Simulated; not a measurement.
# O started on a Si site in alpha-quartz SiO2, 72 atoms, charge +2

Wanted: geometry, formation energy and gap levels of the defect, compared across PBEsol and HSE06.

Program: an electronic-structure code, PAW, plane waves. These are calculated values, not measurements.

## 1. The starting cell

72 atoms (23 Si, 49 O); a = 9.902 Å, b = 9.902 Å, c = 10.886 Å, α = 90.00°, β = 90.00°, γ = 120.00°. All atoms were shaken off their sites by about 0.02 Å along each axis; atoms next to an added one may be pushed further to make room. Defect site 1: (0.265, 0.265, 0.500).

Plan of the steps: (2) PBEsol relaxation at the single k point (¼, ¼, ¼), on 1 × NVIDIA GB300 Max-Q with 8 threads of Arm Neoverse-V2; (3) HSE06 single point at the single k point (¼, ¼, ¼), on 1 × NVIDIA GB300 Max-Q with 8 threads of Arm Neoverse-V2.

## 2. Relaxation of the positions (PBEsol)

in.yaml reads:

```yaml
crystal:
  lattice:
    - [9.901639, 0.000000, 0.000000]
    - [-4.950819, 8.575071, 0.000000]
    - [0.000000, 0.000000, 10.885880]
  atoms:
    - { symbol: Si, position: [0.239156, 0.000174, 0.164551] }
    - { symbol: Si, position: [0.234777, 0.996389, 0.668058] }
    - { symbol: Si, position: [0.233529, 0.494722, 0.164791] }
    - { symbol: Si, position: [0.236138, 0.500387, 0.669119] }
    - { symbol: Si, position: [0.736171, 0.002416, 0.167868] }
    - { symbol: Si, position: [0.731988, 0.996783, 0.670866] }
    - { symbol: Si, position: [0.737464, 0.499449, 0.168146] }
    - { symbol: Si, position: [0.733740, 0.500348, 0.665657] }
    - { symbol: Si, position: [0.001734, 0.233159, 0.331683] }
    - { symbol: Si, position: [0.996677, 0.230915, 0.834472] }
    - { symbol: Si, position: [0.999776, 0.733731, 0.331185] }
    - { symbol: Si, position: [0.002258, 0.736624, 0.834358] }
    - { symbol: Si, position: [0.498975, 0.236154, 0.332068] }
    - { symbol: Si, position: [0.501261, 0.238436, 0.834186] }
    - { symbol: Si, position: [0.504228, 0.737643, 0.334308] }
    - { symbol: Si, position: [0.496226, 0.738201, 0.836615] }
    - { symbol: Si, position: [0.268507, 0.263182, 0.999133] }
    - { symbol: Si, position: [0.265669, 0.765623, 0.998810] }
    - { symbol: Si, position: [0.264721, 0.764037, 0.498850] }
    - { symbol: Si, position: [0.762075, 0.267141, 0.999802] }
    - { symbol: Si, position: [0.765001, 0.264513, 0.496343] }
    - { symbol: Si, position: [0.763188, 0.765859, 0.996225] }
    - { symbol: Si, position: [0.763294, 0.764601, 0.501079] }
    - { symbol: O, position: [0.258945, 0.259296, 0.499148] }
    - { symbol: O, position: [0.204813, 0.131617, 0.107465] }
    - { symbol: O, position: [0.206593, 0.128947, 0.608069] }
    - { symbol: O, position: [0.206865, 0.633343, 0.105146] }
    - { symbol: O, position: [0.208092, 0.635346, 0.609991] }
    - { symbol: O, position: [0.706087, 0.137309, 0.105947] }
    - { symbol: O, position: [0.705906, 0.135193, 0.608035] }
    - { symbol: O, position: [0.707475, 0.634509, 0.105864] }
    - { symbol: O, position: [0.710586, 0.636462, 0.601270] }
    - { symbol: O, position: [0.367899, 0.074441, 0.273182] }
    - { symbol: O, position: [0.371061, 0.072514, 0.774415] }
    - { symbol: O, position: [0.366245, 0.573348, 0.272640] }
    - { symbol: O, position: [0.366884, 0.573548, 0.775381] }
    - { symbol: O, position: [0.864135, 0.074466, 0.272559] }
    - { symbol: O, position: [0.862306, 0.069553, 0.773447] }
    - { symbol: O, position: [0.870116, 0.576891, 0.273669] }
    - { symbol: O, position: [0.871151, 0.578195, 0.774592] }
    - { symbol: O, position: [0.423629, 0.294701, 0.438222] }
    - { symbol: O, position: [0.429311, 0.295986, 0.940869] }
    - { symbol: O, position: [0.428871, 0.792503, 0.441220] }
    - { symbol: O, position: [0.427406, 0.796176, 0.941156] }
    - { symbol: O, position: [0.926820, 0.292912, 0.442792] }
    - { symbol: O, position: [0.925938, 0.292638, 0.939855] }
    - { symbol: O, position: [0.925485, 0.791308, 0.439872] }
    - { symbol: O, position: [0.927075, 0.792832, 0.940770] }
    - { symbol: O, position: [0.134196, 0.204850, 0.391644] }
    - { symbol: O, position: [0.134116, 0.206187, 0.890934] }
    - { symbol: O, position: [0.139915, 0.710120, 0.391070] }
    - { symbol: O, position: [0.137255, 0.710882, 0.888924] }
    - { symbol: O, position: [0.631539, 0.202088, 0.392262] }
    - { symbol: O, position: [0.636238, 0.205446, 0.893585] }
    - { symbol: O, position: [0.637086, 0.710883, 0.394311] }
    - { symbol: O, position: [0.630296, 0.705742, 0.891884] }
    - { symbol: O, position: [0.069308, 0.364171, 0.225952] }
    - { symbol: O, position: [0.074422, 0.367807, 0.726636] }
    - { symbol: O, position: [0.075688, 0.870183, 0.226872] }
    - { symbol: O, position: [0.066939, 0.867909, 0.724409] }
    - { symbol: O, position: [0.572375, 0.365707, 0.226023] }
    - { symbol: O, position: [0.570329, 0.363816, 0.726457] }
    - { symbol: O, position: [0.575322, 0.863246, 0.227370] }
    - { symbol: O, position: [0.575398, 0.872118, 0.723811] }
    - { symbol: O, position: [0.296874, 0.426394, 0.060065] }
    - { symbol: O, position: [0.292304, 0.427950, 0.558547] }
    - { symbol: O, position: [0.293817, 0.926930, 0.061146] }
    - { symbol: O, position: [0.291809, 0.925972, 0.559323] }
    - { symbol: O, position: [0.795029, 0.428383, 0.059106] }
    - { symbol: O, position: [0.791196, 0.422218, 0.561374] }
    - { symbol: O, position: [0.793835, 0.930327, 0.058219] }
    - { symbol: O, position: [0.793059, 0.929130, 0.561184] }
  symmetry: { detect: false }
kpoints:
  mp_grid: { grid: [1, 1, 1], shift: [0.25, 0.25, 0.25] }
hamiltonian:
  xc: pbesol
total_charge: 2
scf:
  occupations: { method: fermi_dirac, width: 0.01 }
relax:
  f_tol: 0.03
  max_steps: 80
  escape_saddle: false
  adjacent_minimum: "off"
output:
  forces: true
  eigenvalues: true
  populations: true
  charged_corrections: { epsilon: 4.5 }
```

On the command line:

```
dft run in.yaml --threads 8 --pin off --max-ram 118750MiB --runs-dir r --events-out ev --progress --plain --backend cuda --devices 0,
```

The runs that follow: HSE06 single point.

**Question.** What will these runs give? Wanted: for each run, formation energy; host gap; top filled to lowest empty.

**Answer**, as computed:

```
             level        time  formation energy (eV)  host gap (eV)  top filled to lowest empty (eV)
PBEsol, relaxation  16 s (GPU)                  16.00           5.75                             none
             HSE06  41 s (GPU)                  17.28           7.72                             0.27
```

```
     quantity                              value
   relaxation  11 recorded steps, 3.08 eV gained
largest shift                       0.61 Å (O41)
```

**What this shows.** The relaxation lowers the energy by 3.08 eV; the largest shift is 0.61 Å (O41). The formation energy at E_F = VBM goes from 16.00 eV (PBEsol) to 17.28 eV (HSE06), as the host gap goes from 5.75 to 7.72 eV. The reservoirs are the elements' reference phases; where the defect changes the composition, the value depends on that choice. HSE06 puts 3 localised levels over 0.1 eV inside the gap, at 0.50 (empty), 1.33 (empty), 6.19 (empty) eV, the tightest of them shared by about 4 atoms. PBEsol leaves levels partly filled (a spacing under the smearing width does that too), while HSE06 opens a spacing of 0.27 eV. The host's edges were read at Γ, so band-like levels at this k point need not coincide with them. One k point and a cell of this size can leave errors of several tenths of an eV. The dielectric constant of 4.5 in the correction is an assumed value.
